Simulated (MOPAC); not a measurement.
# CH5BFN (SMILES CNBF): a chain of runs

Wanted: a structure relaxation (singlet CH5BFN, PM7), then vibrational wavenumbers (singlet CH5BFN, PM7), then the charge distribution (singlet CH5BFN, PM7), then the excited states (singlet CH5BFN, INDO/S(6 orbitals)), then a single-point energy (triplet CH5BFN, PM7), then a geometry optimisation (triplet CH5BFN, PM7) of CH5BFN. 

Program for the calculation: MOPAC 23.2.5.

6 further runs of the same task are left out: 2 that didn't finish, 4 set aside as unsound or not needed.

## 1. Starting point

CH5BFN: 9 atoms, total charge 0, spin state singlet. As SMILES, `CNBF`. All atoms were displaced at random from a relaxed shape. The run starts from this shape.

Bond lengths: C1–N2 1.382 Å, N2–B3 1.430 Å, B3–F4 1.382 Å, C1–H5 1.138 Å, C1–H6 1.094 Å, C1–H7 1.128 Å, N2–H8 0.990 Å, B3–H9 1.106 Å. Some angles: C1–N2–B3 126.1°, N2–B3–F4 113.4°, C1–N2–H8 114.4°, B3–N2–H8 119.5°, N2–C1–H5 113.9°, N2–C1–H6 110.8°, N2–C1–H7 112.6°, N2–B3–H9 126.2°, F4–B3–H9 120.4°, H5–C1–H6 105.9°.

## 2. A geometry optimisation at PM7 (COSMO methanol) (run 1)

File run.mop:

```
bfgs gnorm=0.05 precise cycles=300 eps=32.6 pm7 threads=1 aux(precision=6)
job CH5BFN

C     -0.200083 +1     0.906172 +1    -0.630864 +1
N      0.213837 +1    -0.357111 +1    -0.254853 +1
B      0.153297 +1    -0.905177 +1     1.064572 +1
F      0.621909 +1    -2.203187 +1     1.141852 +1
H     -1.036388 +1     0.905885 +1    -1.403029 +1
H     -0.587384 +1     1.460402 +1     0.229205 +1
H      0.625081 +1     1.507967 +1    -1.109552 +1
H      0.564197 +1    -0.910296 +1    -0.996753 +1
H     -0.224627 +1    -0.392302 +1     1.969171 +1
```

The run is started by

```sh
$ mopac run.mop
```

run.out:

```text
MOPAC v23.2.5
PM7 CALCULATION RESULTS

 *  PM7        - The PM7 Hamiltonian to be used
 *  EPS=32.6   - USE COSMO IMPLICIT SOLVATION MODEL
 *  PRECISE    - TIGHTER CRITERIA TO BE USED
 *  BFGS       - USE THE BFGS GEOMETRY OPTIMIZER
 *  THREADS=1  - MULTI-THREADING NOT USED
 *  CYCLES=    - DO A MAXIMUM OF 300 STEPS
 *  GNORM      - EXIT WHEN GRADIENT NORM DROPS BELOW 0.050
 *  AUX        - OUTPUT AUXILIARY INFORMATION
bfgs gnorm=0.05 precise cycles=300 eps=32.6 pm7 threads=1 aux(precision=6)
 job CH5BFN

   ATOM   CHEMICAL          X               Y               Z
  NUMBER   SYMBOL      (ANGSTROMS)     (ANGSTROMS)     (ANGSTROMS)

     1       C         -0.20008300  *   0.90617200  *  -0.63086400  *
     2       N          0.21383700  *  -0.35711100  *  -0.25485300  *
     3       B          0.15329700  *  -0.90517700  *   1.06457200  *
     4       F          0.62190900  *  -2.20318700  *   1.14185200  *
     5       H         -1.03638800  *   0.90588500  *  -1.40302900  *
     6       H         -0.58738400  *   1.46040200  *   0.22920500  *
     7       H          0.62508100  *   1.50796700  *  -1.10955200  *
     8       H          0.56419700  *  -0.91029600  *  -0.99675300  *
     9       H         -0.22462700  *  -0.39230200  *   1.96917100  *

          CARTESIAN COORDINATES

    NO.       ATOM           X           Y           Z

     1         C         -0.2001      0.9062     -0.6309
     2         N          0.2138     -0.3571     -0.2549
     3         B          0.1533     -0.9052      1.0646
     4         F          0.6219     -2.2032      1.1419
     5         H         -1.0364      0.9059     -1.4030
     6         H         -0.5874      1.4604      0.2292
     7         H          0.6251      1.5080     -1.1096
     8         H          0.5642     -0.9103     -0.9968
     9         H         -0.2246     -0.3923      1.9692

           Empirical Formula: C H5 N B F  =     9 atoms

      MOLECULAR POINT GROUP   :   Cs

      RHF CALCULATION, NO. OF DOUBLY OCCUPIED LEVELS = 12

          Geometry optimization using BFGS
 CYCLE:     1 TIME:   0.012 TIME LEFT:  2.00D  GRAD.:    25.262 HEAT: -115.6660
 CYCLE:     2 TIME:   0.008 TIME LEFT:  2.00D  GRAD.:    17.749 HEAT: -116.1177
 CYCLE:     3 TIME:   0.008 TIME LEFT:  2.00D  GRAD.:    12.812 HEAT: -116.3697
 CYCLE:     4 TIME:   0.004 TIME LEFT:  2.00D  GRAD.:     7.990 HEAT: -116.5349
 CYCLE:     5 TIME:   0.012 TIME LEFT:  2.00D  GRAD.:     6.361 HEAT: -116.5963
 CYCLE:     6 TIME:   0.008 TIME LEFT:  2.00D  GRAD.:     4.190 HEAT: -116.6165
 CYCLE:     7 TIME:   0.008 TIME LEFT:  2.00D  GRAD.:     5.622 HEAT: -116.6555
 CYCLE:     8 TIME:   0.016 TIME LEFT:  2.00D  GRAD.:     3.499 HEAT: -116.6976
 CYCLE:     9 TIME:   0.008 TIME LEFT:  2.00D  GRAD.:     3.028 HEAT: -116.7140
 CYCLE:    10 TIME:   0.008 TIME LEFT:  2.00D  GRAD.:     2.548 HEAT: -116.7334
 CYCLE:    11 TIME:   0.004 TIME LEFT:  2.00D  GRAD.:     2.244 HEAT: -116.7460
 CYCLE:    12 TIME:   0.008 TIME LEFT:  2.00D  GRAD.:     1.886 HEAT: -116.7628
 CYCLE:    13 TIME:   0.008 TIME LEFT:  2.00D  GRAD.:     1.279 HEAT: -116.7688
 CYCLE:    14 TIME:   0.004 TIME LEFT:  2.00D  GRAD.:     0.672 HEAT: -116.7705
 CYCLE:    15 TIME:   0.008 TIME LEFT:  2.00D  GRAD.:     0.355 HEAT: -116.7708
 CYCLE:    16 TIME:   0.012 TIME LEFT:  2.00D  GRAD.:     0.340 HEAT: -116.7708
 CYCLE:    17 TIME:   0.016 TIME LEFT:  2.00D  GRAD.:     0.222 HEAT: -116.7712
 CYCLE:    18 TIME:   0.004 TIME LEFT:  2.00D  GRAD.:     0.200 HEAT: -116.7716
 CYCLE:    19 TIME:   0.012 TIME LEFT:  2.00D  GRAD.:     0.180 HEAT: -116.7716
 CYCLE:    20 TIME:   0.012 TIME LEFT:  2.00D  GRAD.:     0.176 HEAT: -116.7716
 CYCLE:    21 TIME:   0.016 TIME LEFT:  2.00D  GRAD.:     0.239 HEAT: -116.7717
 CYCLE:    22 TIME:   0.020 TIME LEFT:  2.00D  GRAD.:     0.289 HEAT: -116.7718
 CYCLE:    23 TIME:   0.016 TIME LEFT:  2.00D  GRAD.:     0.289 HEAT: -116.7718
 CYCLE:    24 TIME:   0.023 TIME LEFT:  2.00D  GRAD.:     0.300 HEAT: -116.7719

                    NO POINT LOWER IN ENERGY THAN THE STARTING POINT
                    COULD BE FOUND IN THE LINE MINIMIZATION
 CYCLE:    25 TIME:   0.023 TIME LEFT:  2.00D  GRAD.:     0.290 HEAT: -116.7719
 CYCLE:    26 TIME:   0.027 TIME LEFT:  2.00D  GRAD.:     0.284 HEAT: -116.7719
 CYCLE:    27 TIME:   0.020 TIME LEFT:  2.00D  GRAD.:     0.291 HEAT: -116.7719
 CYCLE:    28 TIME:   0.023 TIME LEFT:  2.00D  GRAD.:     0.295 HEAT: -116.7719
 CYCLE:    29 TIME:   0.016 TIME LEFT:  2.00D  GRAD.:     0.457 HEAT: -116.7720
 CYCLE:    30 TIME:   0.008 TIME LEFT:  2.00D  GRAD.:     0.261 HEAT: -116.7723
 CYCLE:    31 TIME:   0.012 TIME LEFT:  2.00D  GRAD.:     0.329 HEAT: -116.7723
 CYCLE:    32 TIME:   0.012 TIME LEFT:  2.00D  GRAD.:     0.573 HEAT: -116.7723
 CYCLE:    33 TIME:   0.016 TIME LEFT:  2.00D  GRAD.:     0.584 HEAT: -116.7723
 CYCLE:    34 TIME:   0.016 TIME LEFT:  2.00D  GRAD.:     0.549 HEAT: -116.7723
 CYCLE:    35 TIME:   0.008 TIME LEFT:  2.00D  GRAD.:     0.426 HEAT: -116.7724
 CYCLE:    36 TIME:   0.016 TIME LEFT:  2.00D  GRAD.:     0.428 HEAT: -116.7724
 CYCLE:    37 TIME:   0.012 TIME LEFT:  2.00D  GRAD.:     0.466 HEAT: -116.7724
 CYCLE:    38 TIME:   0.016 TIME LEFT:  2.00D  GRAD.:     0.485 HEAT: -116.7724
 CYCLE:    39 TIME:   0.016 TIME LEFT:  2.00D  GRAD.:     0.524 HEAT: -116.7724
 CYCLE:    40 TIME:   0.023 TIME LEFT:  2.00D  GRAD.:     0.511 HEAT: -116.7724
 CYCLE:    41 TIME:   0.012 TIME LEFT:  2.00D  GRAD.:     0.471 HEAT: -116.7724
 CYCLE:    42 TIME:   0.016 TIME LEFT:  2.00D  GRAD.:     0.516 HEAT: -116.7724
 CYCLE:    43 TIME:   0.020 TIME LEFT:  2.00D  GRAD.:     0.537 HEAT: -116.7724
 CYCLE:    44 TIME:   0.016 TIME LEFT:  2.00D  GRAD.:     0.547 HEAT: -116.7724

                    NO POINT LOWER IN ENERGY THAN THE STARTING POINT
                    COULD BE FOUND IN THE LINE MINIMIZATION
 CYCLE:    45 TIME:   0.031 TIME LEFT:  2.00D  GRAD.:     0.547 HEAT: -116.7724
 CYCLE:    46 TIME:   0.012 TIME LEFT:  2.00D  GRAD.:     0.450 HEAT: -116.7725
 CYCLE:    47 TIME:   0.016 TIME LEFT:  2.00D  GRAD.:     0.505 HEAT: -116.7725

                    NO POINT LOWER IN ENERGY THAN THE STARTING POINT
                    COULD BE FOUND IN THE LINE MINIMIZATION
 CYCLE:    48 TIME:   0.023 TIME LEFT:  2.00D  GRAD.:     0.495 HEAT: -116.7725

                    NO POINT LOWER IN ENERGY THAN THE STARTING POINT
                    COULD BE FOUND IN THE LINE MINIMIZATION

                    SINCE COS WAS JUST RESET,THE SEARCH IS BEING ENDED

 -------------------------------------------------------------------------------
 bfgs gnorm=0.05 precise cycles=300 eps=32.6 pm7 threads=1 aux(precision=6)
 job CH5BFN

     THE LINE MINIMIZATION FAILED TWICE IN A ROW.   TAKE CARE!
     SCF FIELD WAS ACHIEVED

                              PM7 CALCULATION

          FINAL HEAT OF FORMATION =       -116.77249 KCAL/MOL =    -488.57610 KJ/MOL
          VAN DER WAALS AREA      =         99.65 SQUARE ANGSTROMS

          DIELECTRIC ENERGY       =         -0.33260 EV
          COSMO AREA              =         99.65 SQUARE ANGSTROMS
          COSMO VOLUME            =         81.74 CUBIC ANGSTROMS

          GRADIENT NORM           =          0.50321          =       0.16774 PER ATOM
          IONIZATION POTENTIAL    =         10.326451 EV
          HOMO LUMO ENERGIES (EV) =        -10.326 -0.012
          NO. OF FILLED LEVELS    =         12
          MOLECULAR WEIGHT        =         60.8656         POINT GROUP:  Cs

          MOLECULAR DIMENSIONS (Angstroms)

            Atom       Atom       Distance
            H     7    F     4     4.37990
            H     9    H     8     2.99742
            H     5    H     7     1.74219

          SCF CALCULATIONS        =        165

          WALL-CLOCK TIME         =      0.699 SECONDS
          COMPUTATION TIME        =      0.698 SECONDS

   ATOM   CHEMICAL          X               Y               Z
  NUMBER   SYMBOL      (ANGSTROMS)     (ANGSTROMS)     (ANGSTROMS)

     1       C         -0.21856191  *   0.92619523  *  -0.61240205  *
     2       N          0.23843654  *  -0.41182432  *  -0.24604401  *
     3       B          0.17315011  *  -0.91978135  *   1.02050754  *
     4       F          0.62032945  *  -2.18622157  *   1.27954926  *
     5       H         -1.02846590  *   0.87544967  *  -1.36729675  *
     6       H         -0.60809011  *   1.49817729  *   0.24934581  *
     7       H          0.60628643  *   1.51917966  *  -1.05567797  *
     8       H          0.61297231  *  -0.92626247  *  -1.04118428  *
     9       H         -0.26828494  *  -0.30116230  *   1.95005962  *

                             CARTESIAN COORDINATES

   1    C       -0.218561910     0.926195230    -0.612402050
   2    N        0.238436545    -0.411824321    -0.246044011
   3    B        0.173150110    -0.919781348     1.020507540
   4    F        0.620329447    -2.186221573     1.279549264
   5    H       -1.028465900     0.875449674    -1.367296747
   6    H       -0.608090111     1.498177286     0.249345814
   7    H        0.606286426     1.519179662    -1.055677970
   8    H        0.612972308    -0.926262469    -1.041184277
   9    H       -0.268284938    -0.301162295     1.950059624

           Empirical Formula: C H5 N B F  =     9 atoms

      MOLECULAR POINT GROUP   :   Cs

                  EIGENVALUES
 -39.38148 -35.66730 -24.02122 -18.21541 -16.81795 -16.10739 -15.62642 -14.80930
 -14.60666 -13.06276 -12.02214 -10.32645  -0.01192   2.32283   2.51636   4.28526
   5.24540   5.30628   5.75370   6.27086   6.67255

              NET ATOMIC CHARGES AND DIPOLE CONTRIBUTIONS

  ATOM NO.   TYPE          CHARGE      No. of ELECS.   s-Pop       p-Pop
    1          C          -0.284120        4.2841     1.06207     3.22205
    2          N          -0.371044        5.3710     1.52804     3.84301
    3          B           0.164321        2.8357     0.69116     2.14452
    4          F          -0.373648        7.3736     1.95015     5.42350
    5          H           0.164396        0.8356     0.83560
    6          H           0.168238        0.8318     0.83176
    7          H           0.164353        0.8356     0.83565
    8          H           0.301991        0.6980     0.69801
    9          H           0.065514        0.9345     0.93449
 DIPOLE           X         Y         Z       TOTAL
 POINT-CHG.    -1.123     4.331    -2.825     5.291
 HYBRID         0.442    -0.709    -0.751     1.123
 SUM           -0.682     3.621    -3.576     5.135

          ATOMIC ORBITAL ELECTRON POPULATIONS

     Atom    s        px        py        pz
    1  C   1.06207   1.15226   0.89987   1.16992
    2  N   1.52804   1.43103   1.17942   1.23255
    3  B   0.69116   0.62970   0.66035   0.85447
    4  F   1.95015   1.89434   1.56765   1.96151
    5  H   0.83560
    6  H   0.83176
    7  H   0.83565
    8  H   0.69801
    9  H   0.93449

 *                    *
 * JOB ENDED NORMALLY *
 *                    *

 TOTAL JOB TIME:             0.70 SECONDS

 == MOPAC DONE ==
```

Wall time 0.72 s (1 thread of Intel Xeon Platinum 8259CL at 2.50GHz (Skylake/Cascade Lake), shared host).

The path in brief:

| step | energy from the first frame kept (eV) | largest force (eV/Å) |
| --- | --- | --- |
| 0 | 0.0000 | 0.6369 |
| 2 | -0.0305 | 0.3110 |
| 4 | -0.0403 | 0.1668 |
| 6 | -0.0429 | 0.1909 |
| 8 | -0.0454 | 0.0704 |
| 10 | -0.0468 | 0.0564 |
| 12 | -0.0478 | 0.0378 |
| 14 | -0.0479 | 0.0077 |
| 16 | -0.0479 | 0.0056 |
| 18 | -0.0479 | 0.0042 |
| 20 | -0.0479 | 0.0056 |
| 22 | -0.0480 | 0.0066 |
| 24 | -0.0480 | 0.0068 |
| 26 | -0.0480 | 0.0066 |
| 28 | -0.0480 | 0.0119 |
| 30 | -0.0480 | 0.0080 |
| 32 | -0.0480 | 0.0167 |
| 34 | -0.0480 | 0.0122 |
| 36 | -0.0480 | 0.0133 |
| 38 | -0.0480 | 0.0149 |
| 40 | -0.0480 | 0.0135 |
| 42 | -0.0480 | 0.0152 |
| 44 | -0.0480 | 0.0154 |
| 46 | -0.0480 | 0.0139 |
| 47 | -0.0480 | 0.0139 |

After the run. Bond lengths: C1–N2 1.461 Å, N2–B3 1.366 Å, B3–F4 1.368 Å, C1–H5 1.108 Å, C1–H6 1.105 Å, C1–H7 1.108 Å, N2–H8 1.018 Å, B3–H9 1.201 Å. Some angles: C1–N2–B3 123.9°, N2–B3–F4 120.3°, C1–N2–H8 112.5°, B3–N2–H8 123.6°, N2–C1–H5 110.9°, N2–C1–H6 112.9°, N2–C1–H7 111.0°, N2–B3–H9 122.9°, F4–B3–H9 116.8°, H5–C1–H6 107.3°.

(Continued in part 2 of 4.)
